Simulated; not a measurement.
**SrAlGeH: an axial (c/a) deformation path**

Computed with an electronic-structure code (DFT LDA, scalar-relativistic, plane waves, PAW, unless a step's input says otherwise).

**1. The starting structure**

The structure is trigonal, space group P3m1 (No. 156). Conventional cell: a = 4.266 Å, b = 4.266 Å, c = 4.967 Å, α = 90.00°, β = 90.00°, γ = 120.00°. Around Sr (site symmetry 3m) lie 3 H at 2.51 Å. Al (site symmetry 3m) has 1 H at 1.75 Å as nearest neighbours. Around Ge (site symmetry 3m) lie 3 Al at 2.52 Å. Around H (site symmetry 3m) lie 1 Al at 1.75 Å and 3 Sr at 2.51 Å.

Structure file:

```xyz
4
Lattice="4.2658 0.0000 0.0000 -2.1329 3.6943 0.0000 0.0000 0.0000 4.9673" Properties=species:S:1:pos:R:3 pbc="T T T"
Sr    0.0000    2.4629    0.0229
Al    0.0000    0.0000    2.2753
Ge    2.1329    1.2314    2.7881
H     0.0000    0.0000    0.5228
```

Source of the structure: the Materials Project (structure only). Such an entry need not be the stable form.

**2. Quick check of gap, pressure and forces**

Input file input.yaml:

```yaml
crystal:
  lattice:
    - [4.2657904268, 0.0, 0.0]
    - [-2.1328952134, 3.6942828768, 0.0]
    - [0.0, 0.0, 4.967268]
  atoms:
    - { symbol: Sr, position: [0.33333333, 0.66666667, 0.004601] }
    - { symbol: Al, position: [0.0, 0.0, 0.458049] }
    - { symbol: Ge, position: [0.66666667, 0.33333333, 0.561296] }
    - { symbol: H, position: [0.0, 0.0, 0.105252] }
basis:
  ecutwfc: 420
kpoints:
  mp_grid: { grid: [6, 6, 4] }
hamiltonian:
  xc: lda
scf:
  occupations: { method: gaussian, width: 0.1 }
output:
  forces: true
  stress: true
  eigenvalues: true
```

What time and memory should one allow on 1 thread of an Arm CPU, shared host?

About 3.8 s, with a peak of 0.34 GiB.
